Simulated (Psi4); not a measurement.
# UHF/STO-3G run of C2F5 (pentafluoroethyl)

Aim: the vertical ionisation energy of C2F5 (pentafluoroethyl) at UHF/STO-3G, from 2 runs. 

The results are computed with Psi4 1.11.

## 1. The structure to begin with

C2F5 has 7 atoms, charge 0, and is taken as a doublet. As SMILES, `F[C](F)C(F)(F)F`. Geometry: relaxed at PBE0-D4/def2-TZVP.

Bond lengths: F1–C2 1.312 Å, C2–F3 1.312 Å, C2–C4 1.514 Å, C4–F5 1.327 Å, C4–F6 1.327 Å, C4–F7 1.338 Å. Angles: F1–C2–F3 112.2°, F1–C2–C4 114.4°, F3–C2–C4 114.4°, C2–C4–F5 109.8°, C2–C4–F6 109.7°, C2–C4–F7 111.6°, F5–C4–F6 109.4°, F5–C4–F7 108.1°, F6–C4–F7 108.1°.

## 2. Energy and forces at UHF/STO-3G

Input file calc.dat:

```
memory 2200 MB

molecule m {
  0 2
  F      1.561030    -0.846020     0.512950
  C      0.322010    -0.468420     0.723150
  F     -0.464130    -1.481230     1.002660
  C     -0.228340     0.480800    -0.320510
  F      0.577960     1.527090    -0.444820
  F     -1.434800     0.896110     0.043240
  F     -0.333720    -0.108340    -1.516660
  symmetry c1
}

set globals {
  basis STO-3G
  reference uhf
  puream true
  e_convergence 1e-09
  d_convergence 1e-08
  scf_type pk
  maxiter 100
}

e, wfn = gradient("scf", return_wfn=True)
```

Launch:

```bash
$ psi4 -i calc.dat -o calc.out -n 1
```

calc.out, cut to the lines that bear on the results:

```text
[...]
  Running in c1 symmetry.
[...]
  Nuclear repulsion =  346.112002362467138
[...]
  Multiplicity = 2
[...]
  Nalpha       = 29
  Nbeta        = 28
[...]
    Number of basis functions: 35
[...]
   @UHF iter   1:  -564.68019303551011   -2.37469e+00   1.74778e-02 ADIIS/DIIS
[...]
   @UHF iter  14:  -564.95257215314302   -5.68434e-13   6.48685e-09 DIIS
[...]
   @S^2 Observed:                7.557727302E-01
[...]
    Orbital Energies [Eh]
    ---------------------
    Alpha Occupied:
       1A    -26.016563     2A    -26.016421     3A    -25.991067
       4A    -25.990898     5A    -25.988947     6A    -11.307087
       7A    -11.200659     8A     -1.645078     9A     -1.613768
      10A     -1.549967    11A     -1.532894    12A     -1.532574
      13A     -0.978688    14A     -0.799678    15A     -0.732368
      16A     -0.714970    17A     -0.702944    18A     -0.656931
      19A     -0.642123    20A     -0.573957    21A     -0.557141
      22A     -0.536861    23A     -0.533845    24A     -0.507932
      25A     -0.500469    26A     -0.486750    27A     -0.484035
      28A     -0.426610    29A     -0.322660
    Alpha Virtual:
[...]
  @UHF Final Energy:  -564.95257215314302
   => Energetics <=
    Nuclear Repulsion Energy =            346.1120023624671376
    One-Electron Energy =               -1481.7209492853467054
    Two-Electron Energy =                 570.6563747697365443
    Total Energy =                       -564.9525721531430236
  UHF NO Occupations:
  HONO-2 :   27  A 1.9990797
  HONO-1 :   28  A 1.9989115
[...]
 Multipole Moments:
 ------------------------------------------------------------------------------------
     Multipole            Electronic (a.u.)      Nuclear  (a.u.)        Total (a.u.)
 ------------------------------------------------------------------------------------
 L = 1.  Multiply by 2.5417464519 to convert [e a0] to [Debye]
 Dipole X            :         -0.0178219            0.0623769            0.0445550
 Dipole Y            :         -0.0257440            0.0082463           -0.0174978
 Dipole Z            :         -0.1073612            0.2681329            0.1607717
 Magnitude           :                                                    0.1677464
[...]
  -Total Gradient:
     Atom            X                  Y                   Z
    ------   -----------------  -----------------  -----------------
       1       -0.051731875809     0.013375916607     0.004472775833
       2       -0.003096619047    -0.010426735511    -0.026214166736
       3        0.032320393981     0.039755257276    -0.015864927527
       4       -0.001186127849     0.003619063789    -0.000273956829
       5       -0.037427837826    -0.050346270438     0.006582968090
       6        0.057307499254    -0.020664497928    -0.016370796145
       7        0.003814567298     0.024687266206     0.047668103313
[...]
```

Run time: 3.3 s. Hardware: 1 thread of Intel Xeon Platinum 8259CL at 2.50GHz (Skylake/Cascade Lake), shared host; peak memory 0.18 GiB.

## 3. The singlet cation at the same level

Input file job.json:

```json
{
  "schema_name": "qcschema_input",
  "schema_version": 1,
  "molecule": {
    "schema_name": "qcschema_molecule",
    "schema_version": 2,
    "symbols": ["F", "C", "F", "C", "F", "F", "F"],
    "geometry": [2.94991917, -1.5987461, 0.96933502, 0.60851071, -0.88518551, 1.36655545, -0.87707859, -2.79911903, 1.8947528, -0.43150006, 0.90858032, -0.60567612, 1.09218611, 2.88578187, -0.84058797, -2.71137904, 1.69340248, 0.08171176, -0.6306394, -0.20473293, -2.86607202],
    "molecular_charge": 1,
    "molecular_multiplicity": 1,
    "fix_symmetry": "c1"
  },
  "driver": "gradient",
  "model": {
    "method": "hf",
    "basis": "STO-3G"
  },
  "keywords": {
    "puream": true,
    "e_convergence": 1e-09,
    "d_convergence": 1e-08,
    "scf_type": "pk"
  }
}
```

Launch:

```bash
$ psi4 --qcschema job.json -n 1 --memory 2200MB
```

stdout, cut to the lines that bear on the results:

```text
[...]
  Running in c1 symmetry.
[...]
  Nuclear repulsion =  346.112002489475856
[...]
  Multiplicity = 1
[...]
  Nalpha       = 28
  Nbeta        = 28
[...]
    Number of basis functions: 35
[...]
   @RHF iter   1:  -564.22172330486228   -1.91622e+00   2.21010e-02 ADIIS/DIIS
[...]
   @RHF iter  13:  -564.66073722498129   -1.59162e-12   5.91446e-09 DIIS
[...]
  @RHF Final Energy:  -564.66073722498129
   => Energetics <=
    Nuclear Repulsion Energy =            346.1120024894758558
    One-Electron Energy =               -1463.2418227080133875
    Two-Electron Energy =                 552.4690829935562988
    Total Energy =                       -564.6607372249812897
[...]
 Multipole Moments:
 ------------------------------------------------------------------------------------
     Multipole            Electronic (a.u.)      Nuclear  (a.u.)        Total (a.u.)
 ------------------------------------------------------------------------------------
 L = 1.  Multiply by 2.5417464519 to convert [e a0] to [Debye]
 Dipole X            :          0.4717906            0.0623769            0.5341675
 Dipole Y            :         -0.8500386            0.0082463           -0.8417924
 Dipole Z            :          0.8471447            0.2681329            1.1152776
 Magnitude           :                                                    1.4959256
[...]
  -Total Gradient:
     Atom            X                  Y                   Z
    ------   -----------------  -----------------  -----------------
       1        0.011439175651    -0.015603589255    -0.033808754775
       2       -0.039779634258     0.144940131348     0.023625988620
       3       -0.014009756385    -0.023570000227    -0.027665413575
       4        0.039551002294    -0.102309963499     0.030739752720
       5       -0.038861371434    -0.037849359495     0.001392501247
       6        0.049413927859    -0.010205044823    -0.019989354444
       7       -0.007753343725     0.044597825951     0.025705280206
[...]
```

The result, in JSON:

```text
{
 "driver": "gradient",
 "model": {
  "method": "hf",
  "basis": "STO-3G"
 },
 "success": true,
 "return_result": [0.011439175650532152, -0.015603589254729017, -0.033808754774545896, -0.03977963425828892, 0.14494013134797834, 0.02362598862033652, -0.014009756384707028, -0.023570000226693033, -0.027665413574609693, 0.039551002293733845, -0.10230996349911775, 0.030739752720310473, -0.03886137143400703, -0.03784935949485896, 0.0013925012472533818, 0.04941392785858367, -0.010205044822751794, -0.019989354444461788, -0.00775334372534698, 0.044597825951037895, 0.025705280205517267],
 "properties": {
  "calcinfo_nbasis": 35,
  "calcinfo_nmo": 35,
  "calcinfo_nalpha": 28,
  "calcinfo_nbeta": 28,
  "calcinfo_natom": 7,
  "nuclear_repulsion_energy": 346.11200248947586,
  "return_energy": -564.6607372249813,
  "return_gradient": [0.011439175650532152, -0.015603589254729017, -0.033808754774545896, -0.03977963425828892, 0.14494013134797834, 0.02362598862033652, -0.014009756384707028, -0.023570000226693033, -0.027665413574609693, 0.039551002293733845, -0.10230996349911775, 0.030739752720310473, -0.03886137143400703, -0.03784935949485896, 0.0013925012472533818, 0.04941392785858367, -0.010205044822751794, -0.019989354444461788, -0.00775334372534698, 0.044597825951037895, 0.025705280205517267],
  "scf_one_electron_energy": -1463.2418227080134,
  "scf_two_electron_energy": 552.4690829935563,
  "scf_dipole_moment": [0.5341674910248744, -0.841792374030849, 1.1152776146162302],
  "scf_total_energy": -564.6607372249813,
  "scf_total_gradient": [0.011439175650532152, -0.015603589254729017, -0.033808754774545896, -0.03977963425828892, 0.14494013134797834, 0.02362598862033652, -0.014009756384707028, -0.023570000226693033, -0.027665413574609693, 0.039551002293733845, -0.10230996349911775, 0.030739752720310473, -0.03886137143400703, -0.03784935949485896, 0.0013925012472533818, 0.04941392785858367, -0.010205044822751794, -0.019989354444461788, -0.00775334372534698, 0.044597825951037895, 0.025705280205517267],
  "scf_iterations": 13
 }
}
```

Wall time 3.3 s (1 thread of Intel Xeon Platinum 8259CL at 2.50GHz (Skylake/Cascade Lake), shared host); peak memory 0.18 GiB.

## 4. What came out

At UHF/STO-3G:

| quantity | value |
| --- | --- |
| doublet C2F5: total energy | -564.95257 Eh |
| doublet C2F5: dipole moment | 0.43 D |
| doublet C2F5: HOMO energy (highest over α and β) | -8.78 eV |
| doublet C2F5: LUMO energy (lowest over α and β) | 6.50 eV |
| doublet C2F5: ⟨S²⟩ | 0.756 |
| doublet C2F5: largest force on an atom | 3.244 eV/Å |
| singlet cation: total energy | -564.66074 Eh |
| singlet cation: HOMO energy | -19.64 eV |
| singlet cation: LUMO energy | -6.75 eV |
| singlet cation: HOMO–LUMO gap | 12.89 eV |
| singlet cation: largest force on an atom | 7.824 eV/Å |
| vertical ionisation energy (to the singlet cation) | 7.941 eV |

What this shows: Removing an electron at fixed nuclei costs 7.94 eV (183 kcal/mol). The largest force (doublet C2F5) is 3.24 eV/Å: the shape isn't a stationary point for this species at this level. Only the singlet of the ionised species was computed; a triplet could lie lower. In a minimal basis such a difference can be off by several eV, whatever the method.
